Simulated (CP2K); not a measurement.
# C2H8BN (SMILES BN(C)C): GFN1-xTB, part 2 of 2

CP2K 2026.2. The steps go on from the part before.

### 3 The distorted shape, same level

Input file job.inp:

```
&FORCE_EVAL
    METHOD QUICKSTEP
    &DFT
        &QS
            METHOD XTB
            EPS_DEFAULT 1.0E-10
            &XTB
                GFN_TYPE TBLITE
                &TBLITE
                    METHOD GFN1
                &END
                CHECK_ATOMIC_CHARGES F
            &END
        &END
        ! no periodic images
        &POISSON
            PERIODIC NONE
            POISSON_SOLVER ANALYTIC
        &END
        &SCF
            SCF_GUESS ATOMIC
            EPS_SCF 1.0E-06
            MAX_SCF 150
            ADDED_MOS 4
            &DIAGONALIZATION
                ALGORITHM STANDARD
            &END
            &MIXING
                METHOD DIRECT_P_MIXING
                ALPHA 0.4
            &END
            &SMEAR ON
                METHOD FERMI_DIRAC
                ELECTRONIC_TEMPERATURE [K] 300
            &END
        &END
        ! extra output
        &PRINT
            &MOMENTS
                PERIODIC F
                REFERENCE COM
                MAX_MOMENT 1
            &END
            &MO ON
                ENERGIES T
                OCCUPATION_NUMBERS T
                NDIGITS 6
                &EACH
                    QS_SCF 0
                &END
                ADD_LAST NUMERIC
            &END
            &HIRSHFELD OFF
            &END
        &END
    &END
    ! atoms, cell and kinds
    &SUBSYS
        ! box in angstrom
        &CELL
            ABC 10.8 11.6 11.8
            PERIODIC NONE
        &END
        &COORD
            B      0.037249     1.388891    -0.205268
            N      0.143149     0.008291    -0.220068
            C     -0.426351    -0.845009     0.797932
            C      0.834349    -0.726309    -1.255068
            H      0.540649     2.018391    -1.091068
            H     -0.554751     1.915291     0.693032
            H     -1.149351    -1.544109     0.361832
            H     -1.083500    -0.057600     1.772800
            H      0.352649    -1.439209     1.289832
            H      0.154049    -1.421009    -1.761468
            H      1.241249    -0.034709    -1.990468
            H      1.655649    -1.316909    -0.832668
        &END
        &TOPOLOGY
            &CENTER_COORDINATES
            &END
        &END
    &END
&END

&GLOBAL
    PROJECT job
    RUN_TYPE ENERGY
    PRINT_LEVEL MEDIUM
&END
```

Command:

```console
$ OMP_NUM_THREADS=1 cp2k.psmp -i job.inp > job.out 2>&1
```

Standard output:

```text
CP2K| version string:                                       CP2K version 2026.2
 CP2K| Input file name                                                   job.inp

 GLOBAL| Basis set file name                                           BASIS_SET
 GLOBAL| Potential file name                                           POTENTIAL
 GLOBAL| Coordinate file name                                      __STD_INPUT__
 GLOBAL| Method name                                                        CP2K
 GLOBAL| Project name                                                        job
 GLOBAL| Run type                                                         ENERGY
 GLOBAL| FFT library                                                       FFTW3
 GLOBAL| Diagonalization library                                       ScaLAPACK
 GLOBAL| Global print level                                               MEDIUM
 GLOBAL| Total number of message passing processes                             1
 GLOBAL| Number of threads for this process                                    1
 GLOBAL| CPU model name                     Intel(R) Xeon(R) Processor @ 2.70GHz

 CELL| Volume [angstrom^3]:                                          1478.304000
 CELL| Vector a [angstrom]:      10.800     0.000     0.000   |a| =    10.800000
 CELL| Vector b [angstrom]:       0.000    11.600     0.000   |b| =    11.600000
 CELL| Vector c [angstrom]:       0.000     0.000    11.800   |c| =    11.800000
 CELL| Angle (b,c), alpha [degree]:                                    90.000000
 CELL| Angle (a,c), beta  [degree]:                                    90.000000
 CELL| Angle (a,b), gamma [degree]:                                    90.000000
 CELL| Numerically orthorhombic:                                             YES
 CELL| Periodicity                                                          NONE

 GENERATE|  Preliminary Number of Bonds generated:                             0
 GENERATE|  Achieved consistency in connectivity generation.

                  #####   #####        #     #   #     #       #
                 #     # #     #      #    ##### #     #   # #####  ####
                 #     # #           #       #   ###   #       #   #    #
                 #     #  #####     #        #   #  #  #   #   #   ######
                 #   # #       #   #         #   #   # #   #   #   #
                 #    #  #     #  #          #   #  #  # # #   #    #   #
                  #### #  #####  #           #   ###   ##  #   #     ###

                                   GFN1-xTB
                                 Version 0.0

 xTB| Parameter file                                             xTB1_parameters
 xTB| Basis expansion STO-NG                                                   6
 xTB| Basis expansion STO-NG for Hydrogen                                      4
 xTB| Repulsive pair potential accuracy                               0.1000E-09
 xTB| Repulsive enhancement factor                                      0.000000
 xTB| Halogen interaction potential                                            T
 xTB| Halogen interaction potential cutoff radius                         20.000
 xTB| Nonbonded interactions                                                   F
 xTB| vdW potential type:                                              DFTD3(BJ)
 xTB| D3 Dispersion: Parameter                                         dftd3.dat
 xTB| Huckel constants ks kp kd                        1.850     2.250     2.000
 xTB| Huckel constants ksp k2sh                                  2.080     2.850
 xTB| Mataga-Nishimoto exponent                                            2.000
 xTB| Repulsion potential exponent                                         1.500
 xTB| Coordination number scaling kcn(s) kcn(p) kc     0.006    -0.003    -0.005
 xTB| Electronegativity scaling                                           -0.007
 xTB| Halogen potential scaling kxr kx2                          1.300     0.440
 xTB| SCC mixer:                                                       AUTO
 xTB| tblite accuracy:                                                 1.000E+00
 xTB| tblite SCC mixer damping:                                            0.400
 xTB| tblite SCC mixer iterations:                                           250
 xTB| tblite SCC mixer memory:                                               250
 xTB| tblite SCC mixer solver:                                         GVD
 xTB| tblite SCC mixer omega0:                                         1.000E-02
 xTB| tblite SCC mixer min weight:                                     1.000E+00
 xTB| tblite SCC mixer max weight:                                     1.000E+05
 xTB| tblite SCC mixer weight factor:                                  1.000E-02

 ATOMIC KIND INFORMATION

  1. Atomic kind: B                                     Number of atoms:       1

     Orbital Basis Set                                                 B _STO-6G

       Number of orbital shell sets:                                           2
       Number of orbital shells:                                               2
       Number of primitive Cartesian functions:                               12
       Number of Cartesian basis functions:                                    4
       Number of spherical basis functions:                                    4
       Norm type:                                                              3

     AE Potential information for                                          Boron
       Gaussian exponent of the core charge distribution:               2.974420
       Electronic configuration (s p d ...):                       2   1   0   0

  2. Atomic kind: N                                     Number of atoms:       1

     Orbital Basis Set                                                 N _STO-6G

       Number of orbital shell sets:                                           2
       Number of orbital shells:                                               2
       Number of primitive Cartesian functions:                               12
       Number of Cartesian basis functions:                                    4
       Number of spherical basis functions:                                    4
       Norm type:                                                              3

     AE Potential information for                                       Nitrogen
       Gaussian exponent of the core charge distribution:               3.555556
       Electronic configuration (s p d ...):                       2   3   0   0

  3. Atomic kind: C                                     Number of atoms:       2

     Orbital Basis Set                                                 C _STO-6G

       Number of orbital shell sets:                                           2
       Number of orbital shells:                                               2
       Number of primitive Cartesian functions:                               12
       Number of Cartesian basis functions:                                    4
       Number of spherical basis functions:                                    4
       Norm type:                                                              3

     AE Potential information for                                         Carbon
       Gaussian exponent of the core charge distribution:               3.373250
       Electronic configuration (s p d ...):                       2   2   0   0

  4. Atomic kind: H                                     Number of atoms:       8

     Orbital Basis Set                                                 H _STO-7G

       Number of orbital shell sets:                                           2
       Number of orbital shells:                                               2
       Number of primitive Cartesian functions:                               11
       Number of Cartesian basis functions:                                    2
       Number of spherical basis functions:                                    2
       Norm type:                                                              3

     AE Potential information for                                       Hydrogen
       Gaussian exponent of the core charge distribution:              12.500000
       Electronic configuration (s p d ...):                       1   0   0   0

 MOLECULE KIND INFORMATION

 All atoms are their own molecule, skipping detailed information

 TOTAL NUMBERS AND MAXIMUM NUMBERS

  Total number of            - Atomic kinds:                                   4
                             - Atoms:                                         12
                             - Shell sets:                                    24
                             - Shells:                                        24
                             - Primitive Cartesian functions:                136
                             - Cartesian basis functions:                     32
                             - Spherical basis functions:                     32

  Maximum angular momentum of the orbital basis functions:                     1

 MODULE QUICKSTEP: ATOMIC COORDINATES IN ANGSTROM

   Atom Kind Element         X             Y             Z       Z(eff)     Mass
      1    1 B     5      5.184100      6.951750      5.803566   3.0000  10.8110
      2    2 N     7      5.290000      5.571150      5.788766   5.0000  14.0067
      3    3 C     6      4.720500      4.717850      6.806766   4.0000  12.0107
[... 8 lines of this table left out ...]
     12    4 H     1      6.802500      4.245950      5.176166   1.0000   1.0079

 SCF PARAMETERS         Density guess:                                    ATOMIC
                        --------------------------------------------------------
                        max_scf:                                             150
                        max_scf_history:                                       0
                        max_diis:                                              4
                        --------------------------------------------------------
                        eps_scf:                                        1.00E-06
                        eps_scf_history:                                0.00E+00
                        eps_diis:                                       1.00E-01
                        eps_eigval:                                     1.00E-05
                        --------------------------------------------------------
                        level_shift [a.u.]:                             0.000000
                        added MOs                                        20    0
                        --------------------------------------------------------
                        Mixing method:                           DIRECT_P_MIXING
                        --------------------------------------------------------
                        Smear method:                                FERMI_DIRAC
                        Electronic temperature [K]:                        300.0
                        Electronic temperature [a.u.]:                  9.50E-04
                        Accuracy threshold:                             1.00E-10
                        --------------------------------------------------------
                        No outer SCF

 PW_GRID| Information for grid number                                          1
 PW_GRID| Cutoff [a.u.]                                                      1.0
 PW_GRID| spherical cutoff:                                                   NO
 PW_GRID|   Bounds   1             -4       4                Points:           9
 PW_GRID|   Bounds   2             -4       4                Points:           9
 PW_GRID|   Bounds   3             -6       5                Points:          12
 PW_GRID| Volume element (a.u.^3)   10.26         Volume (a.u.^3)      9976.0900
 PW_GRID| Grid span                                                    FULLSPACE

 POISSON| Solver                                                        ANALYTIC
 POISSON| Periodicity                                                       NONE

 Extrapolation method: initial_guess

 Number of electrons:                                                         24
 Number of occupied orbitals:                                                 12
 Number of molecular orbitals:                                                32

 Number of orbital functions:                                                 32
 Number of independent orbital functions:                                     32

 SCF WAVEFUNCTION OPTIMIZATION

  Step     Update method      Time    Convergence         Total energy    Change
  ------------------------------------------------------------------------------
     1 TBLite/Diag 0.40E+00    0.0     0.39574046       -13.0098858150 -1.30E+01
     2 TBLite/Diag 0.40E+00    0.0     0.32632475       -13.0854679227 -7.56E-02
     3 TBLite/Diag 0.40E+00    0.0     0.04533751       -13.0887495845 -3.28E-03
     4 TBLite/Diag 0.40E+00    0.0     0.00400551       -13.0888049024 -5.53E-05
     5 TBLite/Diag 0.40E+00    0.0     0.00141554       -13.0888103014 -5.40E-06
     6 TBLite/Diag 0.40E+00    0.0     0.00040753       -13.0888104327 -1.31E-07
     7 TBLite/Diag 0.40E+00    0.0     0.00003547       -13.0888104359 -3.15E-09
     8 TBLite/Diag 0.40E+00    0.0     0.00001366       -13.0888104361 -2.48E-10
     9 TBLite/Diag 0.40E+00    0.0     0.00000553       -13.0888104361 -2.57E-11
    10 TBLite/Diag 0.40E+00    0.0     0.00000167       -13.0888104361 -3.06E-12
    11 TBLite/Diag 0.40E+00    0.0     0.00000007       -13.0888104361  0.00E+00

  *** SCF run converged in    11 steps ***

  Core Hamiltonian energy:                                    -13.25000782263940
  Repulsive potential energy:                                   0.15268887532505
  Electrostatic energy:                                         0.01188505628263
  Self-consistent dispersion energy:                            0.00000000000000
  Non-self consistent dispersion energy:                       -0.00337654510873
  Correction for halogen bonding:                               0.00000000000000
  Electronic entropic energy:                                  -0.00000000000000
  Fermi energy:                                                -0.23676849659355

  Total energy:                                               -13.08881043614046
  Total energy (extrapolated to T->0):                        -13.08881043614046

 MULLIKEN POPULATION ANALYSIS

  # Atom   Element   Kind        Atomic population                    Net charge
       1     B          1                 2.788559                      0.211441
       2     N          2                 5.278738                     -0.278738
       3     C          3                 3.927601                      0.072399
[... 8 lines of this table left out ...]
      12     H          4                 0.975230                      0.024770
 # Total charge                          24.000000                     -0.000000

 TB_DIPOLE| Dipole type                                             non-periodic
 TB_DIPOLE| Ref. Point [Bohr]      10.00755600      10.32510984      10.94448917
 TB_DIPOLE| Moment [a.u.]           0.08688858      -0.66940369      -0.06476803
 TB_DIPOLE| Moment [Debye]          0.22084873      -1.70145430      -0.16462390
 TB_DIPOLE| Derivative [a.u.]       0.00000000       0.00000000       0.00000000

 MO| EIGENVALUES AND OCCUPATION NUMBERS
 MO|
 MO|  Index      Eigenvalue [a.u.]        Eigenvalue [eV]             Occupation
 MO|      1              -0.761917             -20.732817               2.000000
 MO|      2              -0.641515             -17.456524               2.000000
 MO|      3              -0.625584             -17.023016               2.000000
[... 28 lines of this table left out ...]
 MO|     32               0.515582              14.029687               0.000000
 MO| Sum:                                                              24.000000
 MO| E(Fermi):           -0.236768 a.u.         -6.442798 eV
 MO| Band gap:            0.207827 a.u.          5.655247 eV

 ENERGY| Total FORCE_EVAL ( QS ) energy [hartree]            -13.088810436140458

 MEMORY| Estimated peak process memory [MiB]                                 192

 -------------------------------------------------------------------------------
 ----                             MULTIGRID INFO                            ----
 -------------------------------------------------------------------------------
 total grid count     :          2256              cutoff [a.u.]            1.00

 -------------------------------------------------------------------------------
 -                                                                             -
 -                                T I M I N G                                  -
 -                                                                             -
 -------------------------------------------------------------------------------
 SUBROUTINE                       CALLS  ASD         SELF TIME        TOTAL TIME
                                MAXIMUM       AVERAGE  MAXIMUM  AVERAGE  MAXIMUM
 CP2K                                 1  1.0    0.006    0.006    0.091    0.091
 qs_energies                          1  2.0    0.000    0.000    0.074    0.074
 scf_env_do_scf                       1  3.0    0.000    0.000    0.066    0.066
 scf_env_do_scf_inner_loop           11  4.0    0.002    0.002    0.065    0.065
 qs_scf_new_mos                      11  5.0    0.000    0.000    0.055    0.055
 calculate_dm_sparse                 12  6.0    0.000    0.000    0.025    0.025
 cp_dbcsr_plus_fm_fm_t               12  7.0    0.000    0.000    0.025    0.025
 copy_dbcsr_to_fm                    23  6.3    0.000    0.000    0.023    0.023
 dbcsr_multiply_generic              12  8.0    0.003    0.003    0.020    0.020
 dbcsr_create_new                   326  9.5    0.008    0.008    0.015    0.015
 qs_init_subsys                       1  2.0    0.003    0.003    0.009    0.009
 eigensolver                         12  6.0    0.001    0.001    0.009    0.009
 dbcsr_complete_redistribute         47  8.2    0.004    0.004    0.008    0.008
 multiply_cannon                     12  9.0    0.006    0.006    0.007    0.007
 dbcsr_data_new                     943 10.3    0.007    0.007    0.007    0.007
 -------------------------------------------------------------------------------

 -------------------------------------------------------------------------------
```

It took 1.6 s on 1 thread of Intel Xeon at 2.70GHz, shared host; peak memory 0.19 GiB.

### 4 What came out

What follows sums up all 2 parts.

Level: GFN1-xTB.

```
                                                         quantity         value
                                        first shape: total energy  -13.12533 Eh
           first shape: dipole moment (from atomic charges alone)        1.68 D
                                         first shape: HOMO energy     -11.17 eV
                                         first shape: LUMO energy      -5.53 eV
                                       first shape: HOMO–LUMO gap       5.64 eV
                                   first shape: dispersion energy  -8.63 kJ/mol
                                    distorted shape: total energy  -13.08881 Eh
       distorted shape: dipole moment (from atomic charges alone)        1.72 D
                                     distorted shape: HOMO energy     -11.20 eV
                                     distorted shape: LUMO energy      -5.55 eV
                                   distorted shape: HOMO–LUMO gap       5.66 eV
                               distorted shape: dispersion energy  -8.87 kJ/mol
energy change with the C3–H8 bond stretched from 1.088 to 1.415 Å      0.994 eV
```

In words: With the C3–H8 bond stretched from 1.088 to 1.415 Å the energy rises by 0.99 eV (95.9 kJ/mol). The first shape isn't relaxed at this level, so the change isn't measured from a minimum. The dipole (first shape) comes from point charges on the atoms alone, without atomic dipoles, so it is partial. The dipole (distorted shape) comes from point charges on the atoms alone, without atomic dipoles, so it is partial.
